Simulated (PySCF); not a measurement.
# C7H9N: a tour of settings, part 2 of 2

PySCF 2.14.0. Atoms count from 0. The steps go on from the part before.

## 4. NMR shieldings: PW91/pcSseg-1

Job settings and geometry (Å):

```
{"job": {"kind": "nmr", "xc": "PW91", "basis": "pcSseg-1", "pop": true}, "charge": 0, "multiplicity": 1}
C      2.736854     1.102909     0.269115
C      1.830013     0.798191    -0.449378
C      0.681730     0.428947    -1.265205
C      0.253713    -1.018624    -0.971002
C     -0.411523    -1.068341     0.400791
C     -1.643429    -0.165709     0.385286
C     -1.348111     1.131038    -0.312976
N     -0.361318     1.409149    -1.034801
H      3.553237     1.365798     0.872824
H      0.970966     0.533858    -2.320550
H      1.125286    -1.673904    -1.005417
H     -0.455164    -1.342569    -1.737187
H      0.297049    -0.706755     1.149991
H     -0.688318    -2.092364     0.659713
H     -2.467143    -0.651545    -0.149478
H     -1.994370     0.042895     1.398515
H     -2.086471     1.919056    -0.194245
```

With the program's defaults for keys left out, this is: GIAO PW91/pcSseg-1 NMR shielding, non-relativistic, gas phase.

Standard output:

```text
coarse grid: 14248 points
cycle   1  E = -326.4677376538  dE =  9.391e-01  |g| = 6.325e-01  |ddm| = 3.933e+00
cycle   2  E = -326.3441295485  dE =  1.236e-01  |g| = 9.402e-01  |ddm| = 1.933e+00
cycle   3  E = -326.5591451811  dE = -2.150e-01  |g| = 2.759e-01  |ddm| = 1.267e+00
cycle   4  E = -326.5739675771  dE = -1.482e-02  |g| = 9.985e-02  |ddm| = 2.739e-01
cycle   5  E = -326.5760264939  dE = -2.059e-03  |g| = 3.579e-02  |ddm| = 1.141e-01
cycle   6  E = -326.5762757078  dE = -2.492e-04  |g| = 1.789e-02  |ddm| = 3.688e-02
cycle   7  E = -326.5763480972  dE = -7.239e-05  |g| = 3.987e-03  |ddm| = 1.785e-02
cycle   8  E = -326.5763523962  dE = -4.299e-06  |g| = 5.730e-04  |ddm| = 4.886e-03
final grid: 137800 points
cycle   9  E = -326.6484459039  dE = -6.048e-05  |g| = 9.802e-03  |ddm| = 5.214e-02
cycle  10  E = -326.6484073949  dE =  3.851e-05  |g| = 1.580e-02  |ddm| = 2.753e-02
cycle  11  E = -326.6484679287  dE = -6.053e-05  |g| = 3.819e-03  |ddm| = 1.818e-02
cycle  12  E = -326.6484711863  dE = -3.258e-06  |g| = 9.475e-04  |ddm| = 3.389e-03
cycle  13  E = -326.6484713817  dE = -1.954e-07  |g| = 3.358e-04  |ddm| = 1.056e-03
cycle  14  E = -326.6484714047  dE = -2.294e-08  |g| = 1.406e-04  |ddm| = 3.445e-04
cycle  15  E = -326.6484714092  dE = -4.499e-09  |g| = 2.981e-05  |ddm| = 1.526e-04
cycle  16  E = -326.6484714094  dE = -2.327e-10  |g| = 4.822e-06  |ddm| = 3.943e-05
converged SCF energy = -326.6484714094

GIAO shielding tensors (ppm)
atom      isotropic    diamagn.    paramagn.     s11        s22        s33       span
  0 C      106.808     255.197    -148.389     37.003     44.172    239.250    202.246
  1 C       92.252     264.320    -172.068     -8.871     -6.387    292.014    300.884
  2 C      128.006     247.641    -119.634    112.401    130.409    141.209     28.808
  3 C      148.139     249.280    -101.141    138.242    145.408    160.767     22.525
  4 C      160.676     246.845     -86.169    155.563    162.978    163.488      7.925
  5 C      146.774     251.986    -105.212    125.474    155.270    159.579     34.105
  6 C       14.439     251.156    -236.717    -92.779     15.745    120.350    213.128
  7 N     -108.864     330.608    -439.471   -444.643   -138.574    256.626    701.269
  8 H       30.089      34.684      -4.595     25.142     25.518     39.607     14.465
  9 H       26.526      27.528      -1.002     22.794     25.134     31.650      8.856
 10 H       29.793      30.347      -0.553     26.373     28.154     34.853      8.479
 11 H       29.961      31.388      -1.426     26.204     28.349     35.332      9.128
 12 H       29.293      31.229      -1.936     25.397     28.813     33.668      8.271
 13 H       30.049      30.031       0.018     25.352     28.238     36.557     11.205
 14 H       29.536      29.773      -0.237     26.514     27.545     34.549      8.036
 15 H       29.491      30.275      -0.785     25.974     27.822     34.675      8.700
 16 H       23.666      28.643      -4.977     20.823     22.979     27.196      6.373
```

Wall time 38 s (1 thread of Arm Neoverse V2, shared host); peak memory 0.83 GiB.

Shifts follow as δ = σ(reference) − σ, with reference shieldings (ppm) from runs at the same level and on the same kind of geometry: 1H TMS 31.65, 13C TMS 181.5, 15N NH3 266.9. The references are single molecules in the gas phase, so shifts against H2O, NH3, PH3, H3PO4 or CFCl3 are not on the usual liquid scales and can be off by tens of ppm.

| atoms | environment | σ (ppm) | δ (ppm) |
| --- | --- | --- | --- |
| C6 | C=N carbon | 14.4 | 167.0 |
| C1 | alkyne carbon | 92.3 | 89.2 |
| C0 | terminal alkyne carbon | 106.8 | 74.7 |
| C2 | propargylic sp3 CH bonded to N | 128.0 | 53.5 |
| C5 | sp3 CH2 in a ring | 146.8 | 34.7 |
| C3 | sp3 CH2 in a ring | 148.1 | 33.3 |
| C4 | sp3 CH2 in a ring | 160.7 | 20.8 |
| H16 | hydrogen on a C=N carbon | 23.67 | 7.99 |
| H9 | hydrogen on a propargylic sp3 CH bonded to N | 26.53 | 5.13 |
| H12 | hydrogen on an sp3 CH2 in a ring | 29.29 | 2.36 |
| H15 | hydrogen on an sp3 CH2 in a ring | 29.49 | 2.16 |
| H14 | hydrogen on an sp3 CH2 in a ring | 29.54 | 2.12 |
| H10 | hydrogen on an sp3 CH2 in a ring | 29.79 | 1.86 |
| H11 | hydrogen on an sp3 CH2 in a ring | 29.96 | 1.69 |
| H13 | hydrogen on an sp3 CH2 in a ring | 30.05 | 1.60 |
| H8 | hydrogen on a terminal alkyne carbon | 30.09 | 1.56 |
| N7 | imine nitrogen | -108.9 | 375.8 |

Charges from the same density, by scheme (e):

| atoms | Mulliken | IAO | Hirshfeld | ESP fit |
| --- | --- | --- | --- | --- |
| C0 | -0.37 | -0.24 | -0.11 | -0.32 |
| C1 | 0.34 | -0.02 | -0.04 | -0.16 |
| C2 | -0.08 | -0.03 | 0.03 | 0.57 |
| C3 | -0.15 | -0.27 | -0.06 | -0.40 |
| C4 | -0.18 | -0.26 | -0.06 | 0.31 |
| C5 | -0.18 | -0.30 | -0.06 | -0.27 |
| C6 | 0.06 | 0.02 | 0.05 | 0.46 |
| N7 | -0.33 | -0.27 | -0.15 | -0.67 |

Mayer bond orders: C0–C1 2.47, C1–C2 0.98, C2–C3 1.02, C3–C4 1.04, C4–C5 1.05, C5–C6 1.01, C6–N7 1.99, N7–C2 0.99.

Ring of atoms C2, C3, C4, C5, C6, N7: NICS(0) 0.8, NICS(1) -1.8, NICS(1)zz 2.0 ppm (means of both faces). The ring holds saturated atoms, so no π current runs round it: these values come from its σ bonds, any local π bonds and neighbouring rings, and say nothing of aromaticity.

## 5. TDDFT and polarisability: PBE0/cc-pCVDZ

Settings changed since step 4:

```diff
@@ -1,2 +1,2 @@
-{"job": {"kind": "nmr", "xc": "PW91", "basis": "pcSseg-1", "pop": true}, "charge": 0, "multiplicity": 1}
+{"job": {"kind": "uv", "xc": "PBE0", "basis": "cc-pCVDZ", "nstates": 1, "ntriplets": 0, "tda": false, "scf": {"diis": false, "max_cycle": 85}}, "charge": 0, "multiplicity": 1}
 C      2.736854     1.102909     0.269115
```

Method: PBE0/cc-pCVDZ.

Standard output:

```text
KeyError: 'Element h (Z=1) not found in basis cc-pCVDZ version 0'
```

Run time: 0.01 s. Hardware: 1 thread of Arm Neoverse V2, shared host.

**What went wrong.** The basis cc-pCVDZ has no functions for an element of the molecule, so the input was refused before any integral. Cure: choose a basis that covers all elements.

## 6. Ultraviolet spectrum: WP04/IGLO-II

Settings changed since step 5:

```diff
@@ -1,2 +1,2 @@
-{"job": {"kind": "uv", "xc": "PBE0", "basis": "cc-pCVDZ", "nstates": 1, "ntriplets": 0, "tda": false, "scf": {"diis": false, "max_cycle": 85}}, "charge": 0, "multiplicity": 1}
+{"job": {"kind": "uv", "xc": "WP04", "basis": "IGLO-II", "nstates": 25, "ntriplets": 0, "tda": false, "scf": {"guess": "huckel"}}, "charge": 0, "multiplicity": 1}
 C      2.736854     1.102909     0.269115
```

Level: TDDFT WP04/IGLO-II, vertical, gas phase, core orbitals frozen in the response.

Standard output:

```text
final grid: 137800 points
cycle   1  E = -329.4108668706  dE =  1.531e+00  |g| = 4.996e+00  |ddm| = 5.530e+00
cycle   2  E = -309.9920349789  dE =  1.942e+01  |g| = 7.859e+00  |ddm| = 4.708e+01
cycle   3  E = -330.5288166118  dE = -2.054e+01  |g| = 3.149e+00  |ddm| = 4.761e+01
cycle   4  E = -327.1050321183  dE =  3.424e+00  |g| = 4.099e+00  |ddm| = 1.049e+01
cycle   5  E = -334.8970528407  dE = -7.792e+00  |g| = 5.855e-01  |ddm| = 3.119e+00
cycle   6  E = -334.9200958381  dE = -2.304e-02  |g| = 5.064e-01  |ddm| = 6.368e-01
cycle   7  E = -334.9643740574  dE = -4.428e-02  |g| = 2.972e-01  |ddm| = 4.310e-01
cycle   8  E = -334.9830700075  dE = -1.870e-02  |g| = 1.215e-01  |ddm| = 2.422e-01
cycle   9  E = -334.9872775227  dE = -4.208e-03  |g| = 3.578e-02  |ddm| = 1.176e-01
cycle  10  E = -334.9876068968  dE = -3.294e-04  |g| = 1.214e-02  |ddm| = 3.965e-02
cycle  11  E = -334.9876336167  dE = -2.672e-05  |g| = 6.575e-03  |ddm| = 1.433e-02
cycle  12  E = -334.9876433814  dE = -9.765e-06  |g| = 8.333e-04  |ddm| = 5.252e-03
cycle  13  E = -334.9876434941  dE = -1.127e-07  |g| = 4.520e-04  |ddm| = 9.132e-04
cycle  14  E = -334.9876435372  dE = -4.309e-08  |g| = 9.796e-05  |ddm| = 3.386e-04
cycle  15  E = -334.9876435393  dE = -2.047e-09  |g| = 2.363e-05  |ddm| = 8.038e-05
cycle  16  E = -334.9876435394  dE = -1.129e-10  |g| = 7.402e-06  |ddm| = 2.209e-05
converged SCF energy = -334.9876435394

Static polarisability (au): isotropic 74.246, principal 63.886 66.011 92.841

Singlet excitations
state   eV       nm        f      main configurations
  1   4.9223    251.9   0.00239   H->L 0.99
  2   5.9754    207.5   0.00015   H-1->L 0.94
  3   6.2013    199.9   0.03338   H-2->L 0.88
  4   6.5555    189.1   0.00729   H->L+1 0.93
  5   6.7917    182.6   0.00725   H->L+2 0.86, H-1->L+1 0.09
  6   7.0309    176.3   0.00051   H-2->L+1 0.86
  7   7.1462    173.5   0.01686   H-1->L+1 0.31, H-2->L+2 0.28, H-1->L+2 0.26
  8   7.1923    172.4   0.01223   H-1->L+2 0.66, H-2->L+2 0.19
  9   7.3434    168.8   0.00069   H->L+3 0.95
 10   7.6791    161.5   0.13613   H-3->L 0.59, H-4->L 0.23
 11   7.8777    157.4   0.07321   H-4->L 0.74, H-3->L 0.16
 12   8.1703    151.7   0.01405   H->L+4 0.95
 13   8.1784    151.6   0.02073   H->L+5 0.84, H-1->L+3 0.11
 14   8.2155    150.9   0.02652   H-1->L+3 0.76, H->L+5 0.09
 15   8.2472    150.3   0.01526   H-5->L 0.82
 16   8.2952    149.5   0.01352   H-2->L+3 0.64, H-3->L+1 0.20, H-5->L 0.08
 17   8.3365    148.7   0.00515   H-3->L+1 0.69, H-2->L+3 0.23
 18   8.4074    147.5   0.02449   H->L+6 0.91
 19   8.6857    142.7   0.02625   H-3->L+2 0.40, H-6->L 0.33, H->L+7 0.14
 20   8.6893    142.7   0.00307   H->L+7 0.77, H-3->L+2 0.08
 21   8.7356    141.9   0.04356   H-6->L 0.60, H-3->L+2 0.32
 22   8.9030    139.3   0.02338   H->L+8 0.58, H-1->L+5 0.20
 23   8.9248    138.9   0.05094   H->L+8 0.38, H-1->L+5 0.35, H-1->L+4 0.09
 24   8.9829    138.0   0.01395   H-1->L+4 0.67, H-1->L+5 0.15, H-3->L+3 0.10
 25   9.0303    137.3   0.01489   H-3->L+3 0.67, H-2->L+4 0.10, H-2->L+5 0.09
```

Run time: 53 s. Hardware: 1 thread of Arm Neoverse V2, shared host; peak memory 1.1 GiB.

In short: HOMO -7.97 eV, LUMO -2.22 eV; lowest singlet 4.92 eV.

## 7. Side by side: electronic excitations

Excitations and ground-state properties, with basis size and wall time:

| run | lowest singlet (eV) | brightest (eV) | f | gap (eV) | α (Å³) | μ (D) | functions | time |
| --- | --- | --- | --- | --- | --- | --- | --- | --- |
| BHandHLYP/def2-SVPD | 5.15 | 5.15 | 0.002 | 9.18 | 12.03 | 2.49 | 232 | 36 s |
| WP04/IGLO-II | 4.92 | 7.68 | 0.136 | 5.75 | 11.00 | 2.43 | 230 | 53 s |

## 8. Outcome

The summary covers parts 1 to 2.

| quantity | value |
| --- | --- |
| lowest singlet (BHandHLYP/def2-SVPD) | 5.15 eV (241 nm), f = 0.002 |
| lowest triplet | 4.39 eV |
| potential on the surface of density 0.002 e/bohr³, 1st and 99th percentile | -1.83 V and 1.26 V |
| largest coupling of the table (BHandHLYP/6-31G*) | 1J(C,H) C0–H8, 241.4 Hz |
| 13C shifts against TMS (PW91/pcSseg-1) | 167.0, 89.2, 74.7, 53.5, 34.7, 33.3, 20.8 ppm |
| 1H shifts against TMS (PW91/pcSseg-1) | 7.99, 5.13, 2.36, 2.16, 2.12, 1.86, 1.69, 1.60, 1.56 ppm |
| 15N shifts against NH3 (PW91/pcSseg-1) | 375.8 ppm |
| range of the lowest singlet | 4.92 to 5.15 eV |
| property runs in this session | 5, of which 1 failed and 0 gave unsound results |

**Reading.** Single values in the summary come from the first sound run of each kind (BHandHLYP/def2-SVPD; BHandHLYP/6-31G*; PW91/pcSseg-1), which need not be the best level. The lowest singlet, at 5.15 eV, is HOMO→LUMO 0.58, HOMO→LUMO+1 0.26 and is weak. The lowest triplet lies 0.77 eV below the lowest singlet (triplets in Tamm-Dancoff, singlets in full TDDFT). Of the pairs tabulated at BHandHLYP/6-31G*, C0–H8 couples most strongly (241.4 Hz; Fermi contact 242.9 Hz). Couplings across rotatable bonds belong to this one conformer; where others are populated, the observed values are averages. At PW91/pcSseg-1: Shielding is most anisotropic at N7 (span 701 ppm, paramagnetic term -439 ppm). The lowest singlet runs from 4.92 eV (WP04/IGLO-II) to 5.15 eV (BHandHLYP/def2-SVPD), while the orbital gap spans 5.75 to 9.18 eV. The lowest state need not be the same one in every run. The runs solved for a few states only, so the brightest column depends on that window. Couplings from bases without tight functions are rough.
